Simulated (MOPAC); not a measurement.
**GeH3O2 (SMILES [O][GeH2][OH]): PM3**

Aim: the vertical ionisation energy of GeH3O2 at PM3, from 2 runs. 

Program for the calculation: MOPAC 23.2.5.

12 further runs of the same task are left out: 12 set aside as unsound or not needed.

### Step 1. The structure to begin with

The species is GeH3O2 (6 atoms), meant as a doublet with charge 0. SMILES: `[O][GeH2][OH]`. The shape was relaxed beforehand at PM3. This is one conformer, not always the lowest.

Bond lengths: O1–Ge2 1.776 Å, Ge2–O3 1.807 Å, Ge2–H4 1.526 Å, Ge2–H5 1.524 Å, O3–H6 0.943 Å. Angles: O1–Ge2–O3 110.4°, O1–Ge2–H4 109.3°, O1–Ge2–H5 111.7°, O3–Ge2–H4 112.4°, O3–Ge2–H5 106.5°, Ge2–O3–H6 114.7°, H4–Ge2–H5 106.6°.

### Step 2. Vibrational wavenumbers at PM3

Contents of job.mop:

```
THERMO DOUBLET UHF FORCE PM3 THREADS=1 AUX(PRECISION=6)
job GeH3O2

O -1.680851 1 -0.452397 1 0.589339 1
Ge -0.272004 1 0.155274 1 -0.305140 1
O 1.201544 1 0.112630 1 0.739289 1
H -0.100028 1 -0.656922 1 -1.585901 1
H -0.457658 1 1.606702 1 -0.732863 1
H 1.339173 1 -0.702179 1 1.193771 1
```

Run with:

```sh
$ mopac job.mop
```

job.out:

```text
MOPAC v23.2.5
PM3 CALCULATION RESULTS
[...]
           Empirical Formula: H3 O2 Ge  =     6 atoms
      MOLECULAR POINT GROUP   :   C1
[...]
 DIPOLE           X         Y         Z       TOTAL
 POINT-CHG.     1.292    -1.440     0.414     1.979
 HYBRID        -0.294     0.354     0.444     0.640
 SUM            0.999    -1.085     0.858     1.706
          GRADIENT NORM =   0.04801
[...]
          ZERO POINT ENERGY      18.917 KCAL/MOL
[...]
 FREQUENCY           197.35         O 3 -- H 6         +42.5% ( 94.9%)      1.5%
[...]
 FREQUENCY           200.66         Ge2 -- O 3         +55.3% (150.5%)      1.5%
[...]
 FREQUENCY          1075.06         O 3 -- H 6         +95.5% ( 97.9%)      2.6%
[...]
 FREQUENCY          1888.22         Ge2 -- H 4         +60.8% ( 79.3%)     99.9%
[...]
 FREQUENCY          1956.05         Ge2 -- H 5         +61.6% ( 77.0%)     99.7%
[...]
 FREQUENCY          3953.23         O 3 -- H 6         +99.6% (100.0%)     99.9%
[...]
   TEMP. (K)   PARTITION FUNCTION   H.O.F.    ENTHALPY  HEAT CAPACITY ENTROPY
                                   KCAL/MOL   CAL/MOLE    CAL/K/MOL  CAL/K/MOL
 298.00  VIB.     0.3707D+01                  1272.2700     9.5587     6.8732
         ROT.     0.3703D+05                   888.2803     2.9808    23.8850
         INT.     0.1373D+06                  2160.5503    12.5395    30.7582
         TRA.     0.1079D+28                  1480.4672     4.9680    39.9345
         TOT.                      -53.648    3641.0175    17.5075    70.6927
 200.00  VIB.     0.1903D+01                   497.3052     6.1319     3.7653
         ROT.     0.2036D+05                   596.1613     2.9808    22.6963
[...]
           FORCE CONSTANT IN CARTESIAN COORDINATES (Millidynes/A)
    ATOM   CHEMICAL       X               Y               Z
   NUMBER   SYMBOL  FORCE CONSTANT  FORCE CONSTANT  FORCE CONSTANT
      1       O        5.267940        0.195516        0.125389
      2      Ge        6.057689        5.726002        2.848514
      3       O        2.519642        7.595422        4.266901
      4       H        0.431000        0.771650        1.360636
      5       H        0.481854        0.618247        1.494866
      6       H        1.644301        3.801685        3.964442
[...]
 * JOB ENDED NORMALLY *
[...]
```

It took 0.2 s on 1 thread of AMD EPYC 7R13 (Zen 3), shared host.

### Step 3. The singlet cation: the energy at PM3

Contents of mol.mop:

```
1SCF CHARGE=1 DISP PM3 AUX(PRECISION=9) THREADS=1
GeH3O2 energy

O -1.680851 1 -0.452397 1 0.589339 1
Ge -0.272004 1 0.155274 1 -0.305140 1
O 1.201544 1 0.112630 1 0.739289 1
H -0.100028 1 -0.656922 1 -1.585901 1
H -0.457658 1 1.606702 1 -0.732863 1
H 1.339173 1 -0.702179 1 1.193771 1
```

Run with:

```sh
$ mopac mol.mop
```

mol.out (excerpt; [...] marks lines left out):

```text
MOPAC v23.2.5
PM3 CALCULATION RESULTS
[...]
           Empirical Formula: H3 O2 Ge  =     6 atoms
      MOLECULAR POINT GROUP   :   C1
[...]
     SCF FIELD WAS ACHIEVED
[...]
                              SUM =        210.79043 KCAL/MOL = FINAL HEAT OF FORMATION
          TOTAL ENERGY            =       -708.60384 EV
          ELECTRONIC ENERGY       =      -1460.58960 EV
          CORE-CORE REPULSION     =        751.98576 EV
          COSMO AREA              =         94.72 SQUARE ANGSTROMS
          COSMO VOLUME            =         80.44 CUBIC ANGSTROMS
          IONIZATION POTENTIAL    =         16.888123 EV
          HOMO LUMO ENERGIES (EV) =        -16.888-10.305
          NO. OF FILLED LEVELS    =          9
          MOLECULAR WEIGHT        =        107.6125         POINT GROUP:  C1
[...]
                             CARTESIAN COORDINATES
   1    O       -1.680851000    -0.452397000     0.589339000
   2   Ge       -0.272004000     0.155274000    -0.305140000
   3    O        1.201544000     0.112630000     0.739289000
   4    H       -0.100028000    -0.656922000    -1.585901000
   5    H       -0.457658000     1.606702000    -0.732863000
   6    H        1.339173000    -0.702179000     1.193771000
           Empirical Formula: H3 O2 Ge  =     6 atoms
      MOLECULAR POINT GROUP   :   C1
[...]
              NET ATOMIC CHARGES AND DIPOLE CONTRIBUTIONS
  ATOM NO.   TYPE          CHARGE      No. of ELECS.   s-Pop       p-Pop
    1          O           0.016996        5.9830     1.90108     4.08192
    2         Ge           0.890144        3.1099     0.82412     2.28573
    3          O          -0.408822        6.4088     1.77944     4.62938
    4          H           0.135673        0.8643     0.86433
    5          H           0.126317        0.8737     0.87368
    6          H           0.239692        0.7603     0.76031
 DIPOLE           X         Y         Z       TOTAL
 POINT-CHG.    -1.272    -0.127    -2.722     3.007
 HYBRID        -0.198    -0.637     0.472     0.817
 SUM           -1.470    -0.764    -2.250     2.794
[...]
 * JOB ENDED NORMALLY *
[...]
```

Wall time 0.06 s (1 thread of AMD EPYC 7R13 (Zen 3), shared host).

### Step 4. Summary of results

Level: PM3.

```
                                          quantity           value
                     run 2, PM3: heat of formation  -53.6 kcal/mol
            run 2, PM3: lowest harmonic wavenumber        197 cm⁻¹
           run 2, PM3: highest harmonic wavenumber       3953 cm⁻¹
                     run 2, PM3: zero-point energy     79.1 kJ/mol
                      singlet cation: total energy    -26.04071 Eh
                       singlet cation: HOMO energy       -16.89 eV
                       singlet cation: LUMO energy       -10.30 eV
                     singlet cation: HOMO–LUMO gap         6.58 eV
                 singlet cation: heat of formation  210.8 kcal/mol
vertical ionisation energy (to the singlet cation)       11.467 eV
```

What this shows: The vertical ionisation energy comes to 11.47 eV (1106 kJ/mol). Only the singlet of the ionised species was computed; a triplet could lie lower. All 12 modes (run 2, PM3) are real, so the shape is a minimum at this level.
